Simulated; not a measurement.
# Sr2Li: a trial structure relaxed

Where does Sr2Li go from the start given, random cell with space group Cmcm (No. 63)?

Program: an electronic-structure code. Level of theory: DFT PBE, scalar-relativistic, plane waves, PAW. These are calculated values, not measurements.

**1. The system as given**

The structure is orthorhombic, space group Cmcm (No. 63). Conventional cell: a = 8.848 Å, b = 5.304 Å, c = 8.020 Å, α = 90.00°, β = 90.00°, γ = 90.00°. Li (site symmetry m2m) has 2 Sr at 2.28 Å as nearest neighbours. Sr (site symmetry m) is surrounded by 1 Li at 2.28 Å.

Structure file:

```xyz
6
Lattice="4.4239 -2.6518 0.0000 4.4239 2.6518 0.0000 0.0000 0.0000 8.0198" Properties=species:S:1:pos:R:3 pbc="T T T"
Li    4.4239   -0.8839    2.0050
Li    4.4239    0.8839    6.0149
Sr    1.4746    0.0246    2.0050
Sr    7.3732    0.0246    2.0050
Sr    7.3732   -0.0246    6.0149
Sr    1.4746   -0.0246    6.0149
```

**2. Rough relaxation on the coarse mesh**

Contents of input.yaml:

```yaml
crystal:
  lattice:
    - [4.4239325282, -2.6517755696, 0.0]
    - [4.4239325282, 2.6517755696, 0.0]
    - [0.0, 0.0, 8.0198002487]
  atoms:
    - { symbol: Li, position: [0.6666666667, 0.3333333333, 0.25] }
    - { symbol: Li, position: [0.3333333333, 0.6666666667, 0.75] }
    - { symbol: Sr, position: [0.1620224915, 0.1713108418, 0.25] }
    - { symbol: Sr, position: [0.8286891582, 0.8379775085, 0.25] }
    - { symbol: Sr, position: [0.8379775085, 0.8286891582, 0.75] }
    - { symbol: Sr, position: [0.1713108418, 0.1620224915, 0.75] }
basis:
  ecutwfc: 420
kpoints:
  mp_grid: { grid: [4, 4, 2] }
hamiltonian:
  xc: pbe
scf:
  occupations: { method: gaussian, width: 0.1 }
  lower_state_search: "off"
output:
  forces: true
  stress: true
  eigenvalues: true
relax:
  adjacent_minimum: "off"
  f_tol: 0.04
  max_steps: 70
  cell: { stress_tol: 0.4 }
```

Launch:

```sh
$ dft run input.yaml --threads 1 --pin off --max-ram 2560MiB --backend cpu --events-out ev --progress --plain --runs-dir out
```

Output:

```text
Warning: RAYON_NUM_THREADS=1 ignored (pool sized by the plan → 1); use --threads N
Engine: dft, aarch64-unknown-linux-gnu
Pseudopotentials: kind: paw
Pseudopotential: Li, paw, valence charge 3, recommended cutoff 420 eV (normal), Li.paw
Pseudopotential: Sr, paw, valence charge 10, recommended cutoff 420 eV (normal), Sr.paw
Functional definition: PBE
  parameter kappa = 0.804
  parameter beta = 0.06672455060314922
  exchange = pbe_x(kappa = kappa, mu = beta*pi^2/3)
  correlation = pbe_c(beta = beta)
Crystal: 6 atoms, lattice volume = 188.165 Å³
Basis set: ecut = 420 eV, 3673 PW (Γ), exchange–correlation on 72×72×108 points (8 copies of the dense FFT grid, shifted against one another)
Bands: 29, of which v1, the nominal top of the filled ones, is band 23 counted from 1 (22 counted from 0)
Symmetry: 8 space group operations
Space group: Cmcm (ITA 63), of the structure as read, at distance tolerance 5.7e-5 Å
k-points: 14 of 32
Non-local potential: Li, projectors of the file, l = 0: 3, l = 1: 2, l = 2: 1
Non-local potential: Sr, projectors of the file, l = 0: 3, l = 1: 2, l = 2: 2
PAW form: soft (Blöchl's): semilocal exchange-correlation on the pseudo side does not see the compensation charge
PAW one-centre angular grid: Li, 110 points (default); XC on 64 Gauss nodes
PAW one-centre angular grid: Sr, 110 points (default); XC on 64 Gauss nodes
Initial density: superposition of atomic densities (neutral atoms: chi_scale 0, normalization atom), corrected by the library's trained network
Initial wavefunctions: pseudopotential atomic-orbital guess
Functional: x = pbe(κ = 0.804, μ = 0.2195149727645171), c = pbe(β = 0.06672455060314922)
SCF iter   1: F=—  HF=-14576.086895 eV  |F-HF|=—  |Δ(HF+E_count)|=         —  Δρ=4.69e-3  dr2=7.75e-2  ethr=1.77e-3  ⟨swp⟩=13.6  Hψ=3106  notcnv=0
preconditioner: auto → Kerker (q_TF=auto, 2.157 Å⁻¹)  [metal: Δε(μ)=0.016 eV  Ē_g=1.740 eV  σ=0.100 eV  W_gap=0.09  n_scr=34 (ndim 8)  ℏωp=8.6 eV  f_vac=0.000  D(μ)=6.88/eV (n_scr^D=54)]
SCF iter   2: F=—  HF=-14576.080155 eV  |F-HF|=—  |Δ(HF+E_count)|=   6.74e-3  Δρ=2.95e-3  dr2=3.48e-2  ethr=1.69e-4  ⟨swp⟩=1.1  Hψ=519  notcnv=0
SCF iter   3: F=—  HF=-14576.075246 eV  |F-HF|=—  |Δ(HF+E_count)|=   4.91e-3  Δρ=5.18e-4  dr2=8.97e-4  ethr=7.56e-5  ⟨swp⟩=2.4  Hψ=549  notcnv=0
SCF iter   4: F=—  HF=-14576.075248 eV  |F-HF|=—  |Δ(HF+E_count)|=   2.49e-6  Δρ=1.39e-4  dr2=7.72e-5  ethr=1.95e-6  ⟨swp⟩=2.2  Hψ=596  notcnv=0
SCF iter   5: F=—  HF=-14576.075479 eV  |F-HF|=—  |Δ(HF+E_count)|=   2.30e-4  Δρ=3.78e-5  dr2=4.85e-6  ethr=1.68e-7  ⟨swp⟩=2.1  Hψ=514  notcnv=0  defer=1
SCF iter   6: F=—  HF=-14576.075479 eV  |F-HF|=—  |Δ(HF+E_count)|=   1.39e-7  Δρ=1.01e-5  dr2=4.36e-7  ethr=1.06e-8  ⟨swp⟩=2.3  Hψ=554  notcnv=0  defer=1
SCF iter   7: F=-14576.075479 eV  HF=-14576.075479 eV  |F-HF|=2.45e-9  |Δ(HF+E_count)|=   1.83e-8  Δρ=3.32e-6  dr2=3.80e-8  ethr=2.17e-10  ⟨swp⟩=10.0  Hψ=2093  notcnv=0
SCF 1 converged in 7 iterations: F = -14576.075479 eV  dr2 = 3.80e-8
relax step   1: F+E_penalty+E_count = -14576.07547865 eV  Δ(F+E_penalty+E_count) = +0.000e0 eV  max|allowed force component| = 3.396e0 eV/Å  Δτ_max = 0.0000 Å  P = +11.263 GPa  Ω = 188.165 Å³  (7 SCF iters, dr2 threshold 1.00e-7 eV, accepted)
Crystal: 6 atoms, lattice volume = 202.374 Å³
Basis set: ecut = 420 eV, 3929 PW (Γ), exchange–correlation on 72×72×108 points (8 copies of the dense FFT grid, shifted against one another)
Initial density: handed on by an earlier stage of this run
Initial wavefunctions: those handed on with the density
iter 1 solved again at ethr=5.51e-4 eV; its pass at ethr=3.10e-3 eV (dr2=2.54e-1 eV) is discarded
SCF iter   1: F=—  HF=-14579.223039 eV  |F-HF|=—  |Δ(HF+E_count)|=         —  Δρ=7.87e-3  dr2=2.53e-1  ethr=5.51e-4  ⟨swp⟩=1.0  Hψ=2627  notcnv=0
preconditioner: auto → Kerker (q_TF=auto, 2.131 Å⁻¹)  [metal: Δε(μ)=0.010 eV  Ē_g=1.762 eV  σ=0.100 eV  W_gap=0.06  n_scr=34 (ndim 8)  ℏωp=8.3 eV  f_vac=0.000  D(μ)=6.02/eV (n_scr^D=36)]
SCF iter   2: F=—  HF=-14579.180702 eV  |F-HF|=—  |Δ(HF+E_count)|=   4.23e-2  Δρ=4.45e-3  dr2=8.80e-2  ethr=5.51e-4  ⟨swp⟩=1.2  Hψ=410  notcnv=0
SCF iter   3: F=—  HF=-14579.159030 eV  |F-HF|=—  |Δ(HF+E_count)|=   2.17e-2  Δρ=5.57e-4  dr2=1.52e-3  ethr=1.91e-4  ⟨swp⟩=2.1  Hψ=483  notcnv=0
SCF iter   4: F=—  HF=-14579.158752 eV  |F-HF|=—  |Δ(HF+E_count)|=   2.78e-4  Δρ=2.60e-4  dr2=2.28e-4  ethr=3.31e-6  ⟨swp⟩=2.0  Hψ=730  notcnv=0
SCF iter   5: F=—  HF=-14579.158995 eV  |F-HF|=—  |Δ(HF+E_count)|=   2.43e-4  Δρ=8.66e-5  dr2=2.02e-5  ethr=4.95e-7  ⟨swp⟩=2.4  Hψ=602  notcnv=0
SCF iter   6: F=—  HF=-14579.158993 eV  |F-HF|=—  |Δ(HF+E_count)|=   2.06e-6  Δρ=2.31e-5  dr2=1.67e-6  ethr=4.40e-8  ⟨swp⟩=2.2  Hψ=658  notcnv=0
SCF iter   7: F=-14579.158993 eV  HF=-14579.158993 eV  |F-HF|=1.29e-8  |Δ(HF+E_count)|=   6.52e-9  Δρ=6.48e-6  dr2=1.75e-7  ethr=1.30e-9  ⟨swp⟩=8.3  Hψ=2118  notcnv=0
SCF 2 converged in 7 iterations: F = -14579.158993 eV  dr2 = 1.75e-7
relax step   2: F+E_penalty+E_count = -14579.15899303 eV  Δ(F+E_penalty+E_count) = -3.084e0 eV  max|allowed force component| = 2.248e0 eV/Å  Δτ_max = 0.1060 Å  P = +8.804 GPa  Ω = 202.374 Å³  energy of the carried Pulay correction = -2.698e-4 eV  (7 SCF iters, dr2 threshold 6.00e-7 eV, accepted)
Crystal: 6 atoms, lattice volume = 217.198 Å³
Basis set: ecut = 420 eV, 4251 PW (Γ), exchange–correlation on 72×72×108 points (8 copies of the dense FFT grid, shifted against one another)
iter 1 solved again at ethr=3.09e-4 eV; its pass at ethr=3.10e-3 eV (dr2=1.42e-1 eV) is discarded
SCF iter   1: F=—  HF=-14581.438332 eV  |F-HF|=—  |Δ(HF+E_count)|=         —  Δρ=5.73e-3  dr2=1.42e-1  ethr=3.09e-4  ⟨swp⟩=1.9  Hψ=2690  notcnv=0
preconditioner: auto → Kerker (q_TF=auto, 2.106 Å⁻¹)  [metal: Δε(μ)=0.041 eV  Ē_g=1.813 eV  σ=0.100 eV  W_gap=0.22  n_scr=34 (ndim 8)  ℏωp=8.0 eV  f_vac=0.000  D(μ)=6.82/eV (n_scr^D=52)]
SCF iter   2: F=—  HF=-14581.415770 eV  |F-HF|=—  |Δ(HF+E_count)|=   2.26e-2  Δρ=3.37e-3  dr2=5.30e-2  ethr=3.09e-4  ⟨swp⟩=1.0  Hψ=406  notcnv=0
SCF iter   3: F=—  HF=-14581.403564 eV  |F-HF|=—  |Δ(HF+E_count)|=   1.22e-2  Δρ=4.57e-4  dr2=9.66e-4  ethr=1.15e-4  ⟨swp⟩=1.9  Hψ=465  notcnv=0
SCF iter   4: F=—  HF=-14581.403520 eV  |F-HF|=—  |Δ(HF+E_count)|=   4.36e-5  Δρ=1.53e-4  dr2=6.60e-5  ethr=2.10e-6  ⟨swp⟩=2.9  Hψ=806  notcnv=0
SCF iter   5: F=—  HF=-14581.403773 eV  |F-HF|=—  |Δ(HF+E_count)|=   2.52e-4  Δρ=4.17e-5  dr2=5.71e-6  ethr=1.43e-7  ⟨swp⟩=2.2  Hψ=735  notcnv=0
SCF iter   6: F=-14581.403773 eV  HF=-14581.403773 eV  |F-HF|=4.17e-9  |Δ(HF+E_count)|=   6.66e-8  Δρ=1.24e-5  dr2=4.72e-7  ethr=1.30e-9  ⟨swp⟩=9.3  Hψ=2276  notcnv=0
SCF 3 converged in 6 iterations: F = -14581.403773 eV  dr2 = 4.72e-7
relax step   3: F+E_penalty+E_count = -14581.40377254 eV  Δ(F+E_penalty+E_count) = -2.245e0 eV  max|allowed force component| = 1.323e0 eV/Å  Δτ_max = 0.1363 Å  P = +6.210 GPa  Ω = 217.198 Å³  energy of the carried Pulay correction = -5.313e-4 eV  (6 SCF iters, dr2 threshold 6.00e-7 eV, accepted)
[... from here on, the SCF cycles and remarks between the steps are left out ...]
relax step   4: F+E_penalty+E_count = -14582.89507399 eV  Δ(F+E_penalty+E_count) = -1.491e0 eV  max|allowed force component| = 6.415e-1 eV/Å  Δτ_max = 0.1056 Å  P = +4.019 GPa  Ω = 232.060 Å³  energy of the carried Pulay correction = -7.750e-4 eV  (6 SCF iters, dr2 threshold 6.00e-7 eV, accepted)
relax step   5: F+E_penalty+E_count = -14583.87860896 eV  Δ(F+E_penalty+E_count) = -9.835e-1 eV  max|allowed force component| = 3.759e-1 eV/Å  Δτ_max = 0.1104 Å  P = +2.465 GPa  Ω = 246.903 Å³  energy of the carried Pulay correction = -1.002e-3 eV  (6 SCF iters, dr2 threshold 6.00e-7 eV, accepted)
relax step   6: F+E_penalty+E_count = -14584.59640884 eV  Δ(F+E_penalty+E_count) = -7.178e-1 eV  max|allowed force component| = 3.168e-1 eV/Å  Δτ_max = 0.1933 Å  P = +1.105 GPa  Ω = 260.468 Å³  energy of the carried Pulay correction = -1.197e-3 eV  (6 SCF iters, dr2 threshold 6.00e-7 eV, accepted)
relax step   7: F+E_penalty+E_count = -14585.03939728 eV  Δ(F+E_penalty+E_count) = -4.430e-1 eV  max|allowed force component| = 2.207e-1 eV/Å  Δτ_max = 0.2000 Å  P = +0.740 GPa  Ω = 257.192 Å³  energy of the carried Pulay correction = -1.151e-3 eV  (6 SCF iters, dr2 threshold 6.00e-7 eV, accepted)
relax step   8: F+E_penalty+E_count = -14585.34959356 eV  Δ(F+E_penalty+E_count) = -3.102e-1 eV  max|allowed force component| = 7.049e-2 eV/Å  Δτ_max = 0.1963 Å  P = +0.525 GPa  Ω = 253.024 Å³  energy of the carried Pulay correction = -1.091e-3 eV  (7 SCF iters, dr2 threshold 6.00e-7 eV, accepted)
relax step   9: F+E_penalty+E_count = -14585.53398923 eV  Δ(F+E_penalty+E_count) = -1.844e-1 eV  max|allowed force component| = 4.815e-2 eV/Å  Δτ_max = 0.1100 Å  P = +0.349 GPa  Ω = 251.959 Å³  energy of the carried Pulay correction = -1.076e-3 eV  (6 SCF iters, dr2 threshold 6.00e-7 eV, accepted)
relax step  10: F+E_penalty+E_count = -14585.64582142 eV  Δ(F+E_penalty+E_count) = -1.118e-1 eV  max|allowed force component| = 1.131e-1 eV/Å  Δτ_max = 0.0907 Å  P = +0.327 GPa  Ω = 249.318 Å³  energy of the carried Pulay correction = -1.038e-3 eV  (6 SCF iters, dr2 threshold 6.00e-7 eV, accepted)
relax step  11: F+E_penalty+E_count = -14585.69728876 eV  Δ(F+E_penalty+E_count) = -5.147e-2 eV  max|allowed force component| = 3.014e-1 eV/Å  Δτ_max = 0.1405 Å  P = -0.039 GPa  Ω = 249.611 Å³  energy of the carried Pulay correction = -1.042e-3 eV  (8 SCF iters, dr2 threshold 6.00e-7 eV, accepted)
relax step  12: F+E_penalty+E_count = -14585.80098583 eV  Δ(F+E_penalty+E_count) = -1.037e-1 eV  max|allowed force component| = 5.575e-2 eV/Å  Δτ_max = 0.2000 Å  P = +0.045 GPa  Ω = 242.636 Å³  energy of the carried Pulay correction = -9.384e-4 eV  (6 SCF iters, dr2 threshold 6.00e-7 eV, accepted)
relax step  13: F+E_penalty+E_count = -14585.80557221 eV  Δ(F+E_penalty+E_count) = -4.586e-3 eV  max|allowed force component| = 9.262e-3 eV/Å  Δτ_max = 0.0336 Å  P = +0.071 GPa  Ω = 243.982 Å³  energy of the carried Pulay correction = -9.587e-4 eV  (6 SCF iters, dr2 threshold 1.94e-7 eV, accepted)
relax step  14: F+E_penalty+E_count = -14585.99633313 eV  Δ(F+E_penalty+E_count) = -1.908e-1 eV  max|allowed force component| = 3.467e-3 eV/Å  Δτ_max = 0.0000 Å  P = +0.876 GPa  Ω = 243.982 Å³  stress off target by 2.20e0 GPa  SCF on the basis re-selected at this cell (its energy is not comparable with the rows above)  (6 SCF iters)
relax step  15: F+E_penalty+E_count = -14586.07995972 eV  Δ(F+E_penalty+E_count) = -8.363e-2 eV  max|allowed force component| = 1.296e-1 eV/Å  Δτ_max = 0.0140 Å  P = +0.587 GPa  Ω = 248.702 Å³  energy of the carried Pulay correction = -7.443e-5 eV  (7 SCF iters, dr2 threshold 6.00e-7 eV, accepted)
relax step  16: F+E_penalty+E_count = -14586.15576610 eV  Δ(F+E_penalty+E_count) = -7.581e-2 eV  max|allowed force component| = 1.890e-2 eV/Å  Δτ_max = 0.0292 Å  P = +0.318 GPa  Ω = 253.313 Å³  energy of the carried Pulay correction = -1.527e-4 eV  (5 SCF iters, dr2 threshold 6.00e-7 eV, accepted)
relax step  17: F+E_penalty+E_count = -14586.20777301 eV  Δ(F+E_penalty+E_count) = -5.201e-2 eV  max|allowed force component| = 4.449e-2 eV/Å  Δτ_max = 0.0036 Å  P = +0.147 GPa  Ω = 257.326 Å³  energy of the carried Pulay correction = -2.266e-4 eV  (5 SCF iters, dr2 threshold 6.00e-7 eV, accepted)
relax step  18: F+E_penalty+E_count = -14586.24553329 eV  Δ(F+E_penalty+E_count) = -3.776e-2 eV  max|allowed force component| = 2.863e-2 eV/Å  Δτ_max = 0.0102 Å  P = +0.094 GPa  Ω = 259.355 Å³  energy of the carried Pulay correction = -2.700e-4 eV  (5 SCF iters, dr2 threshold 6.00e-7 eV, accepted)
relax step  19: F+E_penalty+E_count = -14586.26976875 eV  Δ(F+E_penalty+E_count) = -2.424e-2 eV  max|allowed force component| = 1.099e-2 eV/Å  Δτ_max = 0.0119 Å  P = +0.132 GPa  Ω = 258.958 Å³  energy of the carried Pulay correction = -2.720e-4 eV  (5 SCF iters, dr2 threshold 5.76e-7 eV, accepted)
relax step  20: F+E_penalty+E_count = -14586.27159081 eV  Δ(F+E_penalty+E_count) = -1.822e-3 eV  max|allowed force component| = 3.455e-2 eV/Å  Δτ_max = 0.0135 Å  P = -0.032 GPa  Ω = 262.127 Å³  energy of the carried Pulay correction = -3.346e-4 eV  (6 SCF iters, accepted)
Basis set: ecut = 420 eV, 5117 PW (Γ), exchange–correlation on 120×120×80 points (8 copies of the dense FFT grid, shifted against one another)
iter 1 solved again at ethr=6.28e-7 eV; its pass at ethr=3.10e-3 eV (dr2=2.89e-4 eV) is discarded
SCF iter   1: F=—  HF=-14586.272833 eV  |F-HF|=—  |Δ(HF+E_count)|=         —  Δρ=2.30e-4  dr2=5.27e-6  ethr=6.28e-7  ⟨swp⟩=4.2  Hψ=3639  notcnv=0
preconditioner: auto → Kerker (q_TF=auto, 2.041 Å⁻¹)  [metal: Δε(μ)=0.080 eV  Ē_g=2.032 eV  σ=0.100 eV  W_gap=0.40  n_scr=40 (ndim 8)  ℏωp=7.3 eV  f_vac=0.000  D(μ)=5.94/eV (n_scr^D=40)]
SCF iter   2: F=—  HF=-14586.273504 eV  |F-HF|=—  |Δ(HF+E_count)|=   6.71e-4  Δρ=1.17e-4  dr2=1.24e-6  ethr=1.15e-8  ⟨swp⟩=2.1  Hψ=737  notcnv=0
SCF iter   3: F=—  HF=-14586.273689 eV  |F-HF|=—  |Δ(HF+E_count)|=   1.85e-4  Δρ=9.18e-6  dr2=1.34e-7  ethr=2.69e-9  ⟨swp⟩=2.1  Hψ=736  notcnv=0
SCF iter   4: F=—  HF=-14586.273690 eV  |F-HF|=—  |Δ(HF+E_count)|=   1.01e-6  Δρ=1.96e-6  dr2=2.81e-8  ethr=2.90e-10  ⟨swp⟩=2.0  Hψ=730  notcnv=0
SCF iter   5: F=-14586.273690 eV  HF=-14586.273690 eV  |F-HF|=3.40e-10  |Δ(HF+E_count)|=   6.46e-9  Δρ=3.89e-7  dr2=8.70e-10  ethr=8.35e-12  ⟨swp⟩=5.6  Hψ=1822  notcnv=0
SCF 21 converged in 5 iterations: F = -14586.273690 eV  dr2 = 8.70e-10
relax step  21: F+E_penalty+E_count = -14586.27368972 eV  Δ(F+E_penalty+E_count) = -2.099e-3 eV  max|allowed force component| = 3.454e-2 eV/Å  Δτ_max = 0.0000 Å  P = -0.021 GPa  Ω = 262.127 Å³  stress off target by 7.10e-2 GPa  SCF on the basis re-selected at this cell (its energy is not comparable with the rows above)  (5 SCF iters)
basis re-selected at this cell: Δ(F+E_penalty+E_count) = -2.099e-3 eV, ΔP = +0.011 GPa vs the last step (what re-selecting the basis moved, of the pressure what is left beyond the Pulay correction that the steps carried, after the strain that the cell walked since its last selection, with what the two solves' SCF thresholds leave and, on support functions, any second-order correction that the steps lacked; it is no measure of the basis error at this ecutwfc). The dense FFT grid was sized anew with the basis: this SCF ran on 60×60×40 points, the steps before it on 48×48×45, so part of this shift can come from that change (see relax.cell in the input reference). This SCF's stress stands 7.10e-2 GPa from its target on what of the cell is left free (relax.cell.stress_tol is 4.00e-1 GPa) and its largest allowed force component is 3.45e-2 eV/Å (relax.f_tol is 4.00e-2 eV/Å): within both
SCF converged after 5 iterations
Free energy (F): -14586.273690 eV
Harris-Foulkes:  -14586.273690 eV  (|F-HF|=3.40e-10)
Internal energy: -14586.243983 eV  (E = F + TS)
E sigma→0 (E₀):  -14586.258836 eV
Entropy (-TS):   -0.029707 eV (-4.951 meV/atom)
Fermi energy:    4.274533 eV
--- Per-component energies (eV) ---
  E_band       = -734.620602
  E_kinetic    = 1008.533455
  E_local      = -3383.378599  (includes V_loc(G=0)·N_el)
  E_nonlocal   = 744.470896
  E_hartree    = 873.365121
  E_xc         = -705.109922
  E_vxc        = -662.984528  (∫ρ·V_xc dr)
  E_paw        = -10820.810545  (= ΣΔE_a)
  E_vpaw       = -187.991728  (= ΣTr[D̂ρ^β])
  E_aug_tail   = 0.000023  (compensation charges beyond the density's cutoff)
  E_ewald      = -2303.314411
  E_smearing   = -0.029707  (= −TS)
  E_closure    = 0.000000  (closes the sum)
  Σ components = -14586.273690   (vs F -14586.273690, Δ=0.00e0)
--- Forces (eV/Å), atoms counted from 1 ---
  atom   1  Li     0.00000000     0.00480022     0.00000000
  atom   2  Li     0.00000000    -0.00480022     0.00000000
  atom   3  Sr     0.02438815    -0.03454389     0.00000000
  atom   4  Sr    -0.02438815    -0.03454389     0.00000000
  atom   5  Sr    -0.02438815     0.03454389     0.00000000
  atom   6  Sr     0.02438815     0.03454389     0.00000000
  max |Σ_I F_I| component: 0.00e0 eV/Å
--- Stress (GPa, compression-positive) ---
       -0.070980       0.000000       0.000000
        0.000000      -0.037246       0.000000
        0.000000       0.000000       0.045333
  P = ⅓ Tr σ = -0.0210 GPa (-0.210 kbar)
--- Band table (eV; the first three rows and the last of 14) ---
  k-point 0: bands = ["-42.4445", "-42.4443", "-32.1463", "-32.1377", "-32.1292", "-32.1280", "-14.2054", "-14.2044", "-14.1942", "-14.1725", "-14.1557", "-14.1068", "-14.0994", "-14.0919", "-14.0691", "-14.0626", "-14.0573", "-14.0444", "0.7747", "2.9040", "3.7921", "4.0106", "4.0492", "4.2573", "4.6470", "4.8787", "5.3893", "5.5993", "5.8633"]
  k-point 1: bands = ["-42.4444", "-42.4444", "-32.1371", "-32.1371", "-32.1333", "-32.1333", "-14.1741", "-14.1741", "-14.1447", "-14.1447", "-14.1309", "-14.1309", "-14.1173", "-14.1173", "-14.1080", "-14.1080", "-14.0700", "-14.0700", "2.1452", "2.1452", "4.1442", "4.1442", "4.2583", "4.2583", "4.9572", "4.9572", "5.1946", "5.1946", "5.6616"]
  k-point 2: bands = ["-42.4444", "-42.4443", "-32.1438", "-32.1363", "-32.1318", "-32.1293", "-14.1880", "-14.1854", "-14.1829", "-14.1592", "-14.1424", "-14.1181", "-14.1083", "-14.0914", "-14.0862", "-14.0764", "-14.0678", "-14.0621", "1.1114", "2.9634", "3.2685", "3.7146", "4.0944", "4.4283", "4.8598", "5.0996", "5.4614", "5.7970", "5.8389"]
  k-point 13: bands = ["-42.4444", "-42.4444", "-32.1356", "-32.1356", "-32.1348", "-32.1348", "-14.1582", "-14.1582", "-14.1571", "-14.1571", "-14.1353", "-14.1353", "-14.1049", "-14.1049", "-14.0967", "-14.0967", "-14.0931", "-14.0931", "2.6883", "2.6883", "2.8460", "2.8460", "4.8567", "4.8567", "4.8905", "4.8905", "5.3801", "5.3801", "5.6717"]
--- Relaxed structure (19 steps of the walk, 19 accepted, 2 SCFs on fresh bases) ---
  F+E_penalty+E_count = -14586.27368972 eV   max|allowed force component| = 3.454e-2 eV/Å   (the final SCF, on the basis selected at the relaxed cell)
  cell:  # Å, volume = 262.1269 Å³
    - [7.651028025906931, -3.1072352040358133, 0.0]
    - [7.651028025906931, 3.1072352040358133, 0.0]
    - [0.0, 0.0, 5.512996672006282]
  atoms:
    - { symbol: Li, position: [0.7483811994984906, 0.2516188005015094, 0.24999999999999997] }
    - { symbol: Li, position: [0.2516188005015094, 0.7483811994984906, 0.7499999999999998] }
    - { symbol: Sr, position: [0.3920716750938493, -0.10365760983790356, 0.24999999999999997] }
    - { symbol: Sr, position: [1.1036576098379038, 0.6079283249061509, 0.24999999999999997] }
    - { symbol: Sr, position: [0.6079283249061509, 1.1036576098379038, 0.7499999999999998] }
    - { symbol: Sr, position: [-0.10365760983790356, 0.3920716750938493, 0.7499999999999998] }
```

Wall time 2.1 min (1 thread of Arm Neoverse V1, shared host); peak memory 0.49 GiB.

The steps of the relaxation:

```csv
step,energy from step 1 (eV/cell),largest force component (eV/Å),pressure (GPa),volume (Å³)
1,0.0000,3.3963,11.26,188.17
2,-3.0835,2.2477,8.80,202.37
3,-5.3283,1.3235,6.21,217.20
4,-6.8196,0.6415,4.02,232.06
5,-7.8031,0.3759,2.47,246.90
6,-8.5209,0.3168,1.10,260.47
7,-8.9639,0.2207,0.74,257.19
8,-9.2741,0.0705,0.52,253.02
9,-9.4585,0.0482,0.35,251.96
10,-9.5703,0.1131,0.33,249.32
11,-9.6218,0.3014,-0.04,249.61
12,-9.7255,0.0558,0.04,242.64
13,-9.7301,0.0093,0.07,243.98
14,-9.9209,0.0035,0.88,243.98
15,-10.0045,0.1296,0.59,248.70
16,-10.0803,0.0189,0.32,253.31
17,-10.1323,0.0445,0.15,257.33
18,-10.1701,0.0286,0.09,259.36
19,-10.1943,0.0110,0.13,258.96
20,-10.1961,0.0345,-0.03,262.13
21,-10.1982,0.0345,-0.02,262.13
```

Step 1 is the start. Steps 14, 21 each repeat the geometry before them on a plane-wave basis chosen anew, so the energy can jump there without any move.

Lengths and angles in the start's conventional setting:

|  | before | after | change |
| --- | --- | --- | --- |
| a (Å) | 8.848 | 15.302 | +72.9 % |
| b (Å) | 5.304 | 6.214 | +17.2 % |
| c (Å) | 8.020 | 5.513 | -31.3 % |
| volume (Å³/atom) | 31.36 | 43.69 | +39.3 % |
| shortest distance (Å) | 2.283 | 3.531 | +54.6 % |
| space group (0.01 Å) | Cmcm | Cmcm | same |

The run keeps the 8 symmetry operations of the start, so it could not have lowered the symmetry.

[end of part 1 of 3]
